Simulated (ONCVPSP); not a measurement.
# Cobalt: generating and testing an ONCV potential

Do these settings give a usable potential? It is generated, then checked for transferability, scattering, ghosts and hardness.

Method: ONCVPSP 4.0.1, PBEsol, scalar-relativistic.

## (1) Starting point

The settings as typed:

- element: cobalt (Co, Z = 27)
- type: optimised norm-conserving Vanderbilt (ONCV)
- frozen core: [Ar]
- valence charge: 9
- reference configuration: 3d7 4s2
- partial waves: 4s: rc 1.85 bohr, ncon 3, nbas 7, qcut 4.2 1/bohr, 1 projector; p scattering state at 0.24 Ha: rc 1.55 bohr, ncon 3, nbas 6, qcut 4.6 1/bohr, 2 projectors, debl 2.3 Ha; 3d: rc 0.80 bohr, ncon 4, nbas 9, qcut 13 1/bohr, 2 projectors, debl 2.9 Ha
- local potential: polynomial inside 0.65 bohr (lpopt 4, dvloc0 -1 Ha)
- core correction: Teter function, fcfact 3.75, rcfact 1.35

The nodes and maxima of the atom's own shells, from an earlier all-electron run, set the scale for the radii.

All-electron outer shells of the reference configuration (PBEsol, scalar-relativistic, ld1.x):

```tsv
shell	level (eV)	outermost node (bohr)	outermost maximum (bohr)
3p	-65.51	0.28	0.68
3d	-8.23	–	0.66
4s	-5.49	0.96	2.32
4p	-1.25	1.05	3.21
```

## (2) Generating the potential

Co.dat reads:

```
# ATOM AND REFERENCE CONFIGURATION
# atsym  z   nc   nv     iexc    psfile
  Co 27.00    5    2  -116133      upf
#
#   n    l    f
    1    0    2.00
    2    0    2.00
    2    1    6.00
    3    0    2.00
    3    1    6.00
    3    2    7.00
    4    0    2.00
#
# PSEUDOPOTENTIAL AND OPTIMIZATION
# lmax
    2
#
#   l,   rc,      ep,       ncon, nbas, qcut
    0    1.85    0.00    3    7    4.20
    1    1.55    0.24    3    6    4.60
    2    0.80    0.00    4    9   13.00
#
# LOCAL POTENTIAL
# lloc, lpopt,  rc(5),   dvloc0
    4    4    0.65   -1.00
#
# VANDERBILT-KLEINMAN-BYLANDER PROJECTORs
# l, nproj, debl
    0    1    0.60
    1    2    2.30
    2    2    2.90
#
# MODEL CORE CHARGE
# icmod, fcfact, rcfact
    3    3.75    1.35
#
# LOG DERIVATIVE ANALYSIS
# epsh1, epsh2, depsh
   -2.00    5.00    0.02
#
# OUTPUT GRID
# rlmax, drl
    6.00    0.01
#
# TEST CONFIGURATIONS
# ncnf
    4
# nvcnf
#   n    l    f
    2
    3    2    7.00
    4    0    1.00
#
    2
    3    2    7.00
    4    0    0.00
#
    2
    3    2    6.00
    4    0    0.00
#
    2
    3    2    7.00
    4    0    1.50
#
```

On the command line:

```sh
$ oncvpsp.x < Co.dat > Co.out
```

The output, Co.out (without the consistency checks and plot data):

```text
ONCVPSP  (Optimized Norm-Conservinng Vanderbilt PSeudopotential)
scalar-relativistic version 4.0.1

#   n    l    f        energy (Ha)
    1    0    2.00    -2.7876397E+02
    2    0    2.00    -3.3003638E+01
    2    1    6.00    -2.8276911E+01
    3    0    2.00    -3.7534896E+00
    3    1    6.00    -2.4074667E+00
    3    2    7.00    -3.0244096E-01
    4    0    2.00    -2.0173199E-01

Reference configufation results
  iterations    31
  all-electron total energy (Ha)   -1.39190198D+03

Begin loop to  construct optimized pseudo wave functions
and semi-local pseudopoentials for all angular momenta

Calculating optimized projector #   1

 for l=   0

    Fraction of norm inside rc  0.169058
    Optimizing pswf for qcut=   4.20 a_B^-1,  ecut=   8.81 Ha
    Residual kinetic energy error=  1.26D-05 Ha

    Energy error per electron        Cutoff
         Ha          eV             Ha
         0.01000     0.27211        3.20
         0.00100     0.02721        5.09
         0.00010     0.00272        6.71
         0.00001     0.00027       17.04

   Wellstate for l =  1  n =  4
     eigenvalue =   0.2400
     asymptotic potential =   0.7400
     half-point radius =  3.1039

   Wellstate for l =  1  n =  5
     eigenvalue =   2.5400
     asymptotic potential =   3.0400
     half-point radius =  2.7192

Calculating optimized projector #   1

 for l=   1

    Fraction of norm inside rc  0.096222
    Optimizing pswf for qcut=   4.59 a_B^-1,  ecut=  10.53 Ha
    Residual kinetic energy error=  2.68D-02 Ha

    Energy error per electron        Cutoff
         Ha          eV             Ha
         0.01000     0.27211       23.60
         0.00100     0.02721       53.29
         0.00010     0.00272       64.81

Calculating optimized projector #   2

 for l=   1

    Fraction of norm inside rc  0.169929
    Optimizing pswf for qcut=   4.59 a_B^-1,  ecut=  10.53 Ha
    Residual kinetic energy error=  6.12D-02 Ha

    Energy error per electron        Cutoff
         Ha          eV             Ha
         0.01000     0.27211       47.36
         0.00100     0.02721       82.65
         0.00010     0.00272      107.53
         0.00001     0.00027      152.97

   Wellstate for l =  2  n =  5
     eigenvalue =   2.5976
     asymptotic potential =   3.0976
     half-point radius =  3.0305

Calculating optimized projector #   1

 for l=   2

    Fraction of norm inside rc  0.408021
    Optimizing pswf for qcut=  12.98 a_B^-1,  ecut=  84.24 Ha
    Residual kinetic energy error=  5.87D-03 Ha

    Energy error per electron        Cutoff
         Ha          eV             Ha
         0.01000     0.27211       78.89
         0.00100     0.02721      293.78
         0.00010     0.00272      480.05
         0.00001     0.00027      624.38

Calculating optimized projector #   2

 for l=   2

    Fraction of norm inside rc  0.057437
    Optimizing pswf for qcut=  12.98 a_B^-1,  ecut=  84.24 Ha
    Residual kinetic energy error=  2.36D-03 Ha

    Energy error per electron        Cutoff
         Ha          eV             Ha
         0.01000     0.27211       72.33
         0.00100     0.02721       92.04
         0.00010     0.00272      213.62
         0.00001     0.00027      457.24

Construct Vanderbilt / Kleinmman-Bylander projectors

B matrix Hermiticity error, ll=   1
   1   2    1.3078E-04

  Orthonormal projector coefficients -4.7823E+01  5.4548E+00

B matrix Hermiticity error, ll=   2
   1   2   -3.1560E-04

  Orthonormal projector coefficients -2.4271E+01 -7.7955E+00

Model core correction analysis
  based on d2Exc/dn_idn_j

d2excae - all-electron derivatives

   -2.612474D-02   -7.052693D-03
   -7.050975D-03   -3.229030D-02

d2excps - pseudofunction derivatives with no core correction

   -4.863165D-02   -7.675167D-03
   -7.673368D-03   -3.277727D-02

rms 2nd derivative error    1.126469E-02

rmatch, rhocmatch    1.1505    3.1272

Teter function model core charge with specified parameters

d2excps - pseudofunction derivatives with core correction

   -3.815392D-02   -7.135324D-03
   -7.133612D-03   -3.267126D-02

rms 2nd derivative error    6.017888E-03

Pseudoatom total energy  -29.107841

Diagnostic tests using Vanderbilt-Kleinman-Bylander pseudopotentials
  1 or more projectors used as specified by nproj input data

   l    rcore       rmatch      e in        delta e   norm test  slope test

   0   1.8566033   1.9129738  -0.2017320  -0.0000149   0.9999625   1.0001503

   1   1.5515998   1.5987097   0.2400000  -0.0005120   1.0001039   1.0001039
run_diag: lschvkbbe ERROR   2   2   1  60  2.54000000E+00  2.23600000E+00
   1   1.5515998   1.5987097   2.5400000  -0.3040000   0.1434631   0.2325158

   2   0.8035295   0.8279264  -0.3024410   0.0000419   1.0001368   1.0000981
   2   0.8035295   0.8279264   2.5975590  -0.0000180   1.0004507   1.0004507

 Testing for bound ghosts
   n   l    E NL Schr. Eq   E Basis Diag.   E Cutoff

       0                      -11.179639     35.95  WARNING - GHOST(-)
   1   0       -0.201747       -0.181726     35.95

       1                      -23.012171     90.58  WARNING - GHOST(-)
       1                       -1.616002     90.58  WARNING - GHOST(-)
   2   1       -0.045792        0.098428     90.58

   3   2       -0.302399       -0.226754    685.03

 Testing for highly-localized positive-energy ghosts
       l    <radius>/rc     E Basis Diag.   E Cutoff

       1        0.999357       36.367838     90.58  WARNING - GHOST(+)

Test configuration 0

   n   l     f        eae           eps        diff
   1   0  2.0000 -278.76397181
   2   0  2.0000  -33.00363803
   2   1  6.0000  -28.27691133
   3   0  2.0000   -3.75348965
   3   1  6.0000   -2.40746673
   3   2  7.0000   -0.30244096   -0.30239908    4.19D-05
   4   0  2.0000   -0.20173199   -0.20174691   -1.49D-05

    Total energies and differences
      AE_ref= -1.39190198D+03  AE_tst= -1.39190198D+03  dif=  0.00D+00
      PS_ref= -2.91078409D+01  PS_tst= -2.91078409D+01  dif= -4.62D-14
      PSP excitation error=  4.62D-14

Test configuration 1

   n   l     f        eae           eps        diff
   1   0  2.0000 -279.09026526
   2   0  2.0000  -33.32272460
   2   1  6.0000  -28.59660549
   3   0  2.0000   -4.07783580
   3   1  6.0000   -2.73232393
   3   2  7.0000   -0.62431928   -0.62150374    2.82D-03
   4   0  1.0000   -0.46887389   -0.46941036   -5.36D-04

    Total energies and differences
      AE_ref= -1.39190198D+03  AE_tst= -1.39156955D+03  dif=  3.32D-01
      PS_ref= -2.91078409D+01  PS_tst= -2.87751464D+01  dif=  3.33D-01
      PSP excitation error= -2.63D-04

Test configuration 2

psatom: WARNING lschvkbb convergence error n,l,iter=   1   0  29
ea(ii),et,emin,emax -4.709360E-01 -4.828950E-01 -4.828950E-01 -4.828950E-01
run_config: WARNING for fully non-local PS atom, stg. 1
 WARNING no output for configuration 3

Test configuration 3

psatom: WARNING lschvkbb convergence error n,l,iter=   1   0  13
ea(ii),et,emin,emax -3.553896E-01 -3.795622E-01 -3.795622E-01 -3.795622E-01
run_config: WARNING for fully non-local PS atom, stg. 1
 WARNING no output for configuration 4

Test configuration 4

   n   l     f        eae           eps        diff
   1   0  2.0000 -278.91962058
   2   0  2.0000  -33.15617285
   2   1  6.0000  -28.42970883
   3   0  2.0000   -3.90847349
   3   1  6.0000   -2.56271023
   3   2  7.0000   -0.45652543   -0.45524355    1.28D-03
   4   0  1.5000   -0.33105093   -0.33125770   -2.07D-04

    Total energies and differences
      AE_ref= -1.39190198D+03  AE_tst= -1.39176922D+03  dif=  1.33D-01
      PS_ref= -2.91078409D+01  PS_tst= -2.89750096D+01  dif=  1.33D-01
      PSP excitation error= -6.35D-05
```

Wall time 3.4 s (1 thread of Intel Xeon Platinum 8488C, shared host).

All-electron and pseudo partial waves u(r) = r·R(r), from the program's wave files:

```tsv
r (bohr)	3d AE	3d PS
0.093	0.0692	0.0216
0.185	0.2803	0.1420
0.278	0.5231	0.3846
0.370	0.7194	0.6703
0.463	0.8532	0.8906
0.555	0.9256	0.9935
0.648	0.9512	0.9821
0.740	0.9435	0.9449
0.833	0.9142	0.9141
0.925	0.8727	0.8725
1.018	0.8239	0.8238
1.110	0.7728	0.7727
1.203	0.7209	0.7208
1.295	0.6707	0.6707
1.388	0.6222	0.6221
1.480	0.5767	0.5767
1.573	0.5337	0.5336
1.665	0.4940	0.4940
1.758	0.4568	0.4568
1.850	0.4228	0.4227
1.943	0.3910	0.3909
2.035	0.3619	0.3619
2.128	0.3349	0.3348
2.220	0.3101	0.3101
2.313	0.2871	0.2871
2.405	0.2660	0.2660
```

Densities times 4π (e/bohr³); a dash where the program caps the true core:

```tsv
r (bohr)	pseudo valence	true core	model core
0.093	0.379	–	11.59
0.278	13.39	–	10.59
0.463	25.91	45.61	8.833
0.648	16.11	28.58	6.699
0.833	8.488	14.38	4.595
1.018	4.681	6.081	2.828
1.203	2.653	2.39	1.542
1.388	1.581	0.913	0.7313
1.573	1.002	0.3458	0.2926
1.758	0.675	0.1312	0.09366
1.943	0.478	0.0501	0.02151
2.128	0.3492	0.01928	0.002581
2.313	0.2603	0.007487	7.715e-06
```

## (3) The configuration tests of the same run

2 tests gave no usable energy difference (3d7 4s0; 3d6 4s0).

Excitation and ionisation energies from 3d7 4s2, with the error of the potential.

| valence configuration | charge | ΔE all-electron (eV) | error AE − PS (meV) |
| --- | --- | --- | --- |
| 3d7 4s1 | +1 | 9.046 | -7.2 |
| 3d7 4s1.5 | +0.5 | 3.613 | -1.7 |

## (4) Does it scatter like the atom?

Taken from the files of the generation run. The phase is arctan(r·R′/R) of the radial function R, unwrapped, with energies in Ha. A pole is an energy at which the radial function vanishes at the test radius. The pseudo phase is shifted by a multiple of π to meet the all-electron one at the reference energy. Levels narrower than the energy grid can be missing from the poles. The last column is the largest difference on the grid between −0.5 and +0.5 Ha.

| channel | radius (bohr) | reference (Ha) | poles AE | poles PS | window around the reference with phases within 0.05 rad (Ha) | largest difference near zero (rad) |
| --- | --- | --- | --- | --- | --- | --- |
| s | 1.88 | -0.20 | 2.75 | 1.69 | below 0.9 | 0.020 |
| p | 1.57 | 0.24 | none | -1.48 | above -1.0 | 0.005 |
| d | 0.81 | -0.30 | 4.96 | 4.96 | the whole range | 0.000 |

Phases (rad) along the scan:

```tsv
E (Ha)	s AE	s PS	p AE	p PS
-1.98	1.155	1.128	1.488	3.879
-1.62	1.072	1.047	1.376	1.877
-1.26	0.945	0.922	1.295	1.392
-0.90	0.727	0.707	1.218	1.249
-0.54	0.324	0.314	1.132	1.142
-0.18	-0.293	-0.293	1.022	1.025
0.18	-0.812	-0.824	0.867	0.866
0.54	-1.104	-1.133	0.628	0.629
0.90	-1.266	-1.313	0.261	0.264
1.26	-1.367	-1.438	-0.212	-0.207
1.62	-1.437	-1.547	-0.632	-0.629
1.98	-1.488	-1.688	-0.915	-0.914
2.34	-1.530	-2.053	-1.094	-1.094
2.70	-1.566	-3.788	-1.211	-1.211
3.06	-1.599	-4.373	-1.293	-1.293
3.42	-1.631	-4.516	-1.354	-1.352
3.78	-1.664	-4.586	-1.401	-1.398
4.14	-1.702	-4.631	-1.438	-1.434
4.50	-1.748	-4.665	-1.470	-1.464
4.86	-1.809	-4.693	-1.497	-1.488
```

## (5) Plane-wave cutoff and ghosts

Read off the output, the cutoffs (Ha) at which the residual kinetic energy of the hardest occupied pseudo-wave falls to 1 and 0.1 mHa per electron: 294 Ha and 480 Ha.

The program's own ghost test: GHOST(-) flagged for s at -304.2 eV, p at -626.2 eV, p at -44.0 eV; GHOST(+) flagged for p at 989.6 eV.

Cutoff (Ha) at which the first wave of each channel reaches a given error (Ha per electron):

```tsv
error	s	p	d
1.0e-02	3.2	23.6	78.9
3.2e-03	4.2	46.2	113.4
1.0e-03	5.1	53.3	293.8
3.2e-04	5.9	58.0	442.3
1.0e-04	6.7	64.8	480.0
3.2e-05	7.5	83.5	512.1
```

## (6) Results

```
                                                quantity                                             value
  cutoffs for 1 and 0.1 mHa per electron, occupied waves                                 294 Ha and 480 Ha
                                            bound ghosts  s at -304.21 eV, p at -626.19 eV, p at -43.97 eV
                                          GHOST(+) flags                                       p at 990 eV
                            largest test error (AE − PS)          -7.2 meV, for 3d7 4s1 (2 tests unsolved)
largest phase difference near zero energy, channels read                                         0.020 rad
 rms error of d²Exc/dn², without and with the model core                                11.26 and 6.02 mHa
```

In words: It has a bound ghost (s, p), a state that the atom doesn't have, and that rules the file out. The worst unpolarised test, 3d7 4s1, is off by 7.2 meV on 9.0 eV; by total energies transferability rates as good where solved. Atomic tests can pass in spite of a ghost, since they solve only for the levels asked. Of the tests 2 gave no usable energy difference, which is a warning in itself. By its cutoff, 294 Ha for the looser tolerance, it is very hard. At the looser tolerance the 3d wave is the slowest; 4s needs 5 Ha. Near zero energy the phases of the channels with partial waves agree within 0.020 rad. The pseudo curves have a pole with no partner nearby in the atom's: p at -1.48 Ha. The program also flags highly localised states, GHOST(+) (p). All of this concerns the isolated atom, not yet a solid.
